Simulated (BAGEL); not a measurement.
# C2H6Ge (SMILES C=[CH][GeH3]) at RI-MP2/def2-SVP (density fitting with qzvpp-jkfit)

What is the energy change on altering one bond length of C2H6Ge at RI-MP2/def2-SVP (density fitting with qzvpp-jkfit)? 

The results are computed with BAGEL 1.2.2.

5 further runs of the same task are left out: 5 that didn't finish. Runs told in other sessions of the task aren't counted.

### 1 The system as given

The species is C2H6Ge (9 atoms), meant as a singlet with charge 0. SMILES: `C=[CH][GeH3]`. The shape is that of a PBE0-D4/def2-TZVP optimisation.

Bond lengths: C1–C2 1.327 Å, C2–Ge3 1.938 Å, C1–H4 1.086 Å, C1–H5 1.087 Å, C2–H6 1.088 Å, Ge3–H7 1.539 Å, Ge3–H8 1.538 Å, Ge3–H9 1.539 Å. Some angles: C1–C2–Ge3 123.1°, C1–C2–H6 118.8°, Ge3–C2–H6 118.1°, C2–C1–H4 122.0°, C2–C1–H5 121.9°, C2–Ge3–H7 110.6°, C2–Ge3–H8 108.6°, C2–Ge3–H9 110.6°, H4–C1–H5 116.1°, H7–Ge3–H8 109.5°.

### 2 The energy at RI-MP2/def2-SVP (density fitting with qzvpp-jkfit)

File mp2.json:

```json
{ "bagel": [

{
  "title": "molecule",
  "basis": "svp",
  "df_basis": "qzvpp-jkfit",
  "angstrom": "true",
  "geometry": [
    { "atom": "C", "xyz": [   -0.771400,    0.825400,   -1.091100 ] },
    { "atom": "C", "xyz": [    0.063900,    0.755000,   -0.061900 ] },
    { "atom": "Ge", "xyz": [    0.543400,   -0.913900,    0.798700 ] },
    { "atom": "H", "xyz": [   -1.239200,   -0.059100,   -1.514400 ] },
    { "atom": "H", "xyz": [   -1.027000,    1.772100,   -1.559600 ] },
    { "atom": "H", "xyz": [    0.503100,    1.673900,    0.320600 ] },
    { "atom": "H", "xyz": [    2.061800,   -1.150800,    0.712600 ] },
    { "atom": "H", "xyz": [   -0.196900,   -2.060900,    0.091100 ] },
    { "atom": "H", "xyz": [    0.150900,   -0.888300,    2.286800 ] }
  ]
},
{ "title": "hf" },
{ "title": "mp2", "ncore": 11 }

]}
```

On the command line:

```console
$ BAGEL_NUM_THREADS=1 BAGEL mp2.json > mp2.out
```

What it wrote:

```text
* using 1 threads per process

  ===============================================================
  ===============================================================

  *** Geometry ***

  { "atom" : "C", "xyz" : [     -1.457735,      1.559780,     -2.061880 ] },
  { "atom" : "C", "xyz" : [      0.120753,      1.426743,     -0.116974 ] },
  { "atom" : "Ge", "xyz" : [      1.026877,     -1.727021,      1.509324 ] },
  { "atom" : "H", "xyz" : [     -2.341749,     -0.111683,     -2.861801 ] },
  { "atom" : "H", "xyz" : [     -1.940749,      3.348784,     -2.947217 ] },
  { "atom" : "H", "xyz" : [      0.950721,      3.163213,      0.605846 ] },
  { "atom" : "H", "xyz" : [      3.896237,     -2.174697,      1.346619 ] },
  { "atom" : "H", "xyz" : [     -0.372087,     -3.894537,      0.172154 ] },
  { "atom" : "H", "xyz" : [      0.285160,     -1.678644,      4.321426 ] },

  Number of auxiliary basis functions:      524

  Since a DF basis is specified, we compute 2- and 3-index integrals:
    o Being stored without compression. Storage requirement is 0.034 GB

  Number of basis functions:       90
  Number of electrons      :       50

    * METHOD: MOLECULE                             0.26

  *** RHF ***

  === Nuclear Repulsion ===
   173.1679855131

      * DIIS with orbital gradients will be used.

  === RHF iteration (svp) ===
      0      -2154.14183901          0.01196590           0.08
      1      -2154.22496795          0.00510120           0.07
      2      -2154.23791241          0.00114678           0.07
      3      -2154.23889685          0.00019304           0.07
      4      -2154.23891659          0.00005930           0.07
      5      -2154.23891970          0.00001394           0.07
      6      -2154.23892000          0.00000540           0.08
      7      -2154.23892005          0.00000156           0.07
      8      -2154.23892005          0.00000067           0.07
      9      -2154.23892005          0.00000012           0.07
     10      -2154.23892005          0.00000004           0.08
     11      -2154.23892005          0.00000001           0.08
     12      -2154.23892005          0.00000000           0.08
    * SCF iteration converged.

    * Permanent dipole moment:
           (    0.095544,    -0.196270,     0.148869) a.u.

    * METHOD: HF                                   1.18

  *** RHF ***

  === Nuclear Repulsion ===
   173.1679855131

      * DIIS with orbital gradients will be used.

  === RHF iteration (svp) ===
      0      -2154.23892005          0.00000000           0.08
    * SCF iteration converged.

    * Permanent dipole moment:
           (    0.095544,    -0.196271,     0.148869) a.u.

  === DF-MP2 calculation ===

    * freezing 11 orbitals
    * 3-index integral transformation done
    * assembly done

      MP2 correlation energy:   -0.5055544317      0.05

      MP2 total energy:       -2154.7444744829

    * METHOD: MP2                                  0.22

  ===============================================================
```

It took 1.8 s on 1 thread of Arm Neoverse V2, shared host.

### 3 The distorted shape, same level

File job.json:

```json
{ "bagel" : [

{
  "title" : "molecule",
  "basis" : "svp",
  "df_basis" : "qzvpp-jkfit",
  "angstrom" : "true",
  "geometry" : [
    { "atom" : "C", "xyz" : [   -1.122774,    0.090250,   -1.397113 ] },
    { "atom" : "C", "xyz" : [   -0.287474,    0.019850,   -0.367913 ] },
    { "atom" : "Ge", "xyz" : [    0.192026,   -1.649050,    0.492687 ] },
    { "atom" : "H", "xyz" : [   -1.590574,   -0.794250,   -1.820413 ] },
    { "atom" : "H", "xyz" : [   -1.378374,    1.036950,   -1.865613 ] },
    { "atom" : "H", "xyz" : [    0.503100,    1.673900,    0.320600 ] },
    { "atom" : "H", "xyz" : [    1.710426,   -1.885950,    0.406587 ] },
    { "atom" : "H", "xyz" : [   -0.548274,   -2.796050,   -0.214913 ] },
    { "atom" : "H", "xyz" : [   -0.200474,   -1.623450,    1.980787 ] }
  ]
},
{ "title" : "hf" },
{ "title" : "mp2", "ncore" : 11 }

]}
```

On the command line:

```console
$ BAGEL_NUM_THREADS=1 BAGEL job.json > job.out
```

What it wrote:

```text
* using 1 threads per process

  ===============================================================
  ===============================================================

  *** Geometry ***

  { "atom" : "C", "xyz" : [     -2.121735,      0.170548,     -2.640161 ] },
  { "atom" : "C", "xyz" : [     -0.543247,      0.037511,     -0.695255 ] },
  { "atom" : "Ge", "xyz" : [      0.362877,     -3.116253,      0.931043 ] },
  { "atom" : "H", "xyz" : [     -3.005749,     -1.500915,     -3.440082 ] },
  { "atom" : "H", "xyz" : [     -2.604749,      1.959552,     -3.525498 ] },
  { "atom" : "H", "xyz" : [      0.950721,      3.163213,      0.605846 ] },
  { "atom" : "H", "xyz" : [      3.232237,     -3.563929,      0.768338 ] },
  { "atom" : "H", "xyz" : [     -1.036088,     -5.283769,     -0.406127 ] },
  { "atom" : "H", "xyz" : [     -0.378841,     -3.067876,      3.743145 ] },

  Number of auxiliary basis functions:      524

  Since a DF basis is specified, we compute 2- and 3-index integrals:
    o Being stored without compression. Storage requirement is 0.034 GB

  Number of basis functions:       90
  Number of electrons      :       50

    * METHOD: MOLECULE                             0.25

  *** RHF ***

  === Nuclear Repulsion ===
   169.9509636301

      * DIIS with orbital gradients will be used.

  === RHF iteration (svp) ===
      0      -2153.98337575          0.01202762           0.07
      1      -2154.07115968          0.00613713           0.07
      2      -2154.09141622          0.00142686           0.07
      3      -2154.09341695          0.00044265           0.07
      4      -2154.09357802          0.00017975           0.07
      5      -2154.09362024          0.00004899           0.07
      6      -2154.09362388          0.00001918           0.07
      7      -2154.09362424          0.00000681           0.07
      8      -2154.09362429          0.00000202           0.07
      9      -2154.09362430          0.00000057           0.07
     10      -2154.09362430          0.00000024           0.07
     11      -2154.09362430          0.00000010           0.07
     12      -2154.09362430          0.00000004           0.07
     13      -2154.09362430          0.00000001           0.08
     14      -2154.09362430          0.00000000           0.08
    * SCF iteration converged.

    * Permanent dipole moment:
           (    0.321281,     0.306329,     0.340480) a.u.

    * METHOD: HF                                   1.28

  *** RHF ***

  === Nuclear Repulsion ===
   169.9509636301

      * DIIS with orbital gradients will be used.

  === RHF iteration (svp) ===
      0      -2154.09362430          0.00000000           0.08
    * SCF iteration converged.

    * Permanent dipole moment:
           (    0.321281,     0.306329,     0.340480) a.u.

  === DF-MP2 calculation ===

    * freezing 11 orbitals
    * 3-index integral transformation done
    * assembly done

      MP2 correlation energy:   -0.5201461336      0.05

      MP2 total energy:       -2154.6137704292

    * METHOD: MP2                                  0.22

  ===============================================================
```

Wall time 1.9 s (1 thread of Arm Neoverse V2, shared host).

### 4 Results

At RI-MP2/def2-SVP (density fitting with qzvpp-jkfit), 11 core orbitals frozen:

| quantity | value |
| --- | --- |
| first shape: total energy | -2154.74447 Eh |
| first shape: correlation energy (11 core orbitals frozen) | -505.6 mEh |
| distorted shape: total energy | -2154.61377 Eh |
| distorted shape: correlation energy (11 core orbitals frozen) | -520.1 mEh |
| energy change with the C2–H6 bond stretched from 1.088 to 1.958 Å | 3.557 eV |

**Reading.** One bond (distorted shape) is far stretched, which a spin-restricted single reference describes badly; perturbation theory on it can break down and give far too much correlation. With the C2–H6 bond stretched from 1.088 to 1.958 Å the energy rises by 3.56 eV (343 kJ/mol). The first shape isn't relaxed at this level, so the change isn't measured from a minimum. A restricted reference can't describe the breaking bond well at this length.
